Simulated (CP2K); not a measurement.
**CH4S2Si (SMILES SC1[SiH2]S1): PM6**

What is the vertical ionisation energy of CH4S2Si at PM6? 

The calculation is run with CP2K 2026.2.

1 further run of the same task is left out (it didn't finish).

### Step 1. The molecule

CH4S2Si: 8 atoms, total charge 0, spin state singlet. As SMILES, `SC1[SiH2]S1`. Geometry: relaxed at GFN2-xTB. This is one conformer, not always the lowest.

Bond lengths: S1–C2 1.795 Å, C2–Si3 1.881 Å, C2–S4 1.868 Å, Si3–S4 2.125 Å, S1–H5 1.333 Å, C2–H6 1.082 Å, Si3–H7 1.445 Å, Si3–H8 1.447 Å. Some angles: S1–C2–Si3 119.7°, S1–C2–S4 117.5°, Si3–C2–S4 69.1°, C2–Si3–S4 55.2°, C2–S4–Si3 55.8°, S1–C2–H6 111.3°, Si3–C2–H6 121.5°, S4–C2–H6 110.9°, C2–S1–H5 96.9°, C2–Si3–H7 116.0°.

### Step 2. Energy and forces at PM6

Input file job.inp:

```
&force_eval
  method Quickstep
  &dft
    &qs
      method PM6
      eps_default 1.0E-10
      &se
        &coulomb
          cutoff [angstrom] 50
          rc_range [angstrom] 0
        &end
        &exchange
          cutoff [angstrom] 50
          rc_range [angstrom] 0
        &end
      &end
    &end
    &poisson
      periodic NONE
      poisson_solver ANALYTIC
    &end
    &scf
      scf_guess ATOMIC
      eps_scf 1.0E-06
      max_scf 50
      &ot
        minimizer DIIS
        preconditioner FULL_ALL
      &end
      &outer_scf
        eps_scf 1.0E-06
        max_scf 10
      &end
    &end
    &print
      &moments
        periodic F
        reference COM
        max_moment 1
      &end
      &mo_cubes
        nlumo 3
        nhomo -1
        write_cube F
      &end
      &hirshfeld OFF
      &end
    &end
  &end
  &subsys
    &cell
      abc 13.1 13.9 13
      periodic NONE
    &end
    &coord
      S      0.142810     1.783230    -0.828280
      C     -0.401830     0.381790     0.152920
      Si     0.759440    -1.072650     0.425540
      S     -1.001600    -1.132220    -0.762040
      H     -1.056130     2.122350    -1.301570
      H     -1.115430     0.684500     0.907330
      H      2.007340    -1.033520    -0.302820
      H      0.665410    -1.733490     1.708920
    &end
    &topology
      &center_coordinates
      &end
    &end
  &end
  &print
    &forces ON
    &end
  &end
&end

&global
  project_name job
  run_type ENERGY_FORCE
  print_level MEDIUM
&end
```

Started as:

```sh
$ OMP_NUM_THREADS=1 cp2k.psmp job.inp > job.out
```

Output:

```text
CP2K| version string:                                       CP2K version 2026.2
[...]
 GLOBAL| Method name                                                        CP2K
[...]
 GLOBAL| Run type                                                   ENERGY_FORCE
[...]
                             - Atoms:                                          8
[...]
                             - Spherical basis functions:                     35
[...]
 Number of electrons:                                                         24
[...]
     1 OT DIIS     0.15E+00    0.0     0.28505303       -18.5905835774 -1.86E+01
[...]
     7 OT DIIS     0.15E+00    0.0     0.00000063       -21.9788126291 -2.99E-10
  *** SCF run converged in     7 steps ***
  Core-core repulsion energy [eV]:                           1204.33095237389580
  Core Hamiltonian energy [eV]:                              -909.51871945440575
  Two-electron integral energy [eV]:                        -1785.77228016214076
  Electronic energy [eV]:                                   -1802.40485953547613
  Total energy [eV]:                                         -598.07390716158022
  Atomic reference energy [eV]:                               599.01062267946406
  Heat of formation [kcal/mol]:                                21.60117471649945
[...]
 SE_DIPOLE| Moment [Debye]         -1.61223140       1.16202582      -2.11891633
 SE_DIPOLE| Derivative [a.u.]       0.00000000       0.00000000       0.00000000
 *** WARNING in qs_scf_post_se.F:140 :: Printing of MO cube files not ***
 *** implemented for Semi-Empirical method.                           ***
 ENERGY| Total FORCE_EVAL ( QS ) energy [hartree]            -21.978812629156032
 FORCES| Atomic forces [hartree/bohr]
 FORCES|   Atom     x               y               z               |f|
 FORCES|      1  2.80606286E-03 -1.05436461E-02  7.61717994E-03   1.33065357E-02
 FORCES|      2  1.64097639E-02  2.30774702E-03 -1.78680903E-03   1.66672953E-02
 FORCES|      3 -1.64312459E-02  1.02773675E-02 -1.08584026E-02   2.22151982E-02
 FORCES|      4 -3.22020922E-03 -7.64079547E-03 -6.10718727E-03   1.02980211E-02
 FORCES|      5 -6.57816907E-03  5.73241013E-03 -5.82880979E-03   1.04932291E-02
 FORCES|      6 -7.64285392E-03  5.15271329E-03  8.87533154E-03   1.27959048E-02
 FORCES|      7  8.60468700E-03 -2.78905034E-03  2.75436941E-03   9.45547413E-03
 FORCES|      8  6.05196444E-03 -2.49674603E-03  5.33432780E-03   8.44482489E-03
 FORCES| Sum     1.11022302E-16 -5.27355937E-16  3.19189120E-16
 FORCES| Total atomic force                                       6.26348090E-16
[...]
```

Run time: 0.56 s. Hardware: 1 thread of Arm Neoverse V2, shared host.

### Step 3. The doublet cation

Input file gas.inp:

```
&global
  project gas
  run_type ENERGY_FORCE
  print_level MEDIUM
&end global
&force_eval
  method Quickstep
  &dft
    charge 1
    multiplicity 2
    spin_polarized T
    &qs
      method PM6
      eps_default 1.0E-10
      &se
        &coulomb
          cutoff [angstrom] 50
          rc_range [angstrom] 0
        &end coulomb
        &exchange
          cutoff [angstrom] 50
          rc_range [angstrom] 0
        &end exchange
      &end se
    &end qs
    &poisson
      periodic NONE
      poisson_solver ANALYTIC
    &end poisson
    &scf
      scf_guess ATOMIC
      eps_scf 1.0E-06
      max_scf 80
      &diagonalization
        algorithm STANDARD
      &end diagonalization
      &mixing
        method DIRECT_P_MIXING
        alpha 0.4
      &end mixing
    &end scf
    &print
      &moments
        periodic F
        reference COM
        max_moment 1
      &end moments
      &mo ON
        energies T
        occupation_numbers T
        ndigits 6
        &each
          qs_scf 0
        &end each
        add_last NUMERIC
      &end mo
      &hirshfeld OFF
      &end hirshfeld
    &end print
  &end dft
  &subsys
    &cell
      abc 13.1 13.9 13
      periodic NONE
    &end cell
    &coord
      S      0.142810     1.783230    -0.828280
      C     -0.401830     0.381790     0.152920
      Si     0.759440    -1.072650     0.425540
      S     -1.001600    -1.132220    -0.762040
      H     -1.056130     2.122350    -1.301570
      H     -1.115430     0.684500     0.907330
      H      2.007340    -1.033520    -0.302820
      H      0.665410    -1.733490     1.708920
    &end coord
    &topology
      &center_coordinates
      &end center_coordinates
    &end topology
  &end subsys
  &print
    &forces ON
    &end forces
  &end print
&end force_eval
```

Started as:

```sh
$ OMP_NUM_THREADS=1 cp2k.psmp -i gas.inp > gas.out 2>&1
```

Output:

```text
CP2K| version string:                                       CP2K version 2026.2
[...]
 GLOBAL| Method name                                                        CP2K
[...]
 GLOBAL| Run type                                                   ENERGY_FORCE
[...]
                             - Atoms:                                          8
[...]
                             - Spherical basis functions:                     35
[...]
 Number of electrons:                                                         12
[...]
     1 P_Mix/Diag. 0.40E+00    0.0     0.50131791       -17.0948327271 -1.71E+01
[...]
    50 DIIS/Diag.  0.31E-06    0.0     0.00000049       -21.6793364243  1.14E-13
  *** SCF run converged in    50 steps ***
  Core-core repulsion energy [eV]:                           1204.33095237389580
  Core Hamiltonian energy [eV]:                              -875.80819453261586
  Two-electron integral energy [eV]:                        -1836.89500607685613
  Electronic energy [eV]:                                   -1794.25569757104404
  Total energy [eV]:                                         -589.92474519714801
  Atomic reference energy [eV]:                               599.01062267946406
  Heat of formation [kcal/mol]:                               209.52532887637406
[...]
 SE_DIPOLE| Moment [Debye]         -2.23845931      -3.82915290      -0.58952944
 SE_DIPOLE| Derivative [a.u.]       0.00000000       0.00000000       0.00000000
 ENERGY| Total FORCE_EVAL ( QS ) energy [hartree]            -21.679336424304225
 FORCES| Atomic forces [hartree/bohr]
 FORCES|   Atom     x               y               z               |f|
 FORCES|      1 -2.02019192E-02 -3.87210120E-02  2.10303834E-02   4.84738211E-02
 FORCES|      2  2.44680507E-02  3.26646013E-02 -2.69347420E-02   4.88993048E-02
 FORCES|      3 -3.75028207E-03 -8.03692933E-03 -2.77402851E-04   8.87320691E-03
 FORCES|      4 -2.16193130E-03  1.79405338E-03 -7.00529818E-03   7.54763388E-03
 FORCES|      5  4.40381761E-04  8.04073262E-03 -5.49084893E-03   9.74662706E-03
 FORCES|      6 -9.22602497E-03  4.70598178E-03  1.29829248E-02   1.66078939E-02
 FORCES|      7  5.95790064E-03  8.11460581E-04  1.25466512E-03   6.14241262E-03
 FORCES|      8  4.47382446E-03 -1.25888838E-03  4.44031852E-03   6.42777830E-03
 FORCES| Sum    -4.16333634E-17 -3.33066907E-16  7.49400542E-16
 FORCES| Total atomic force                                       8.21138279E-16
[...]
```

Run time: 0.3 s. Hardware: 1 thread of Arm Neoverse V2, shared host.

### Step 4. What came out

Level: PM6.

| quantity | value |
| --- | --- |
| singlet CH4S2Si: total energy | -21.97881 Eh |
| singlet CH4S2Si: dipole moment | 2.91 D |
| singlet CH4S2Si: heat of formation at this unrelaxed shape | 21.6 kcal/mol |
| singlet CH4S2Si: largest force on an atom | 1.142 eV/Å |
| doublet cation: total energy | -21.67934 Eh |
| doublet cation: HOMO energy (highest over α and β) | -13.14 eV |
| doublet cation: heat of formation at this unrelaxed shape | 209.5 kcal/mol |
| doublet cation: largest force on an atom | 2.515 eV/Å |
| vertical ionisation energy (to the doublet cation) | 8.149 eV |

In words: Removing an electron at fixed nuclei costs 8.15 eV (188 kcal/mol). The largest force (singlet CH4S2Si) is 1.14 eV/Å: the shape isn't a stationary point for this species at this level.
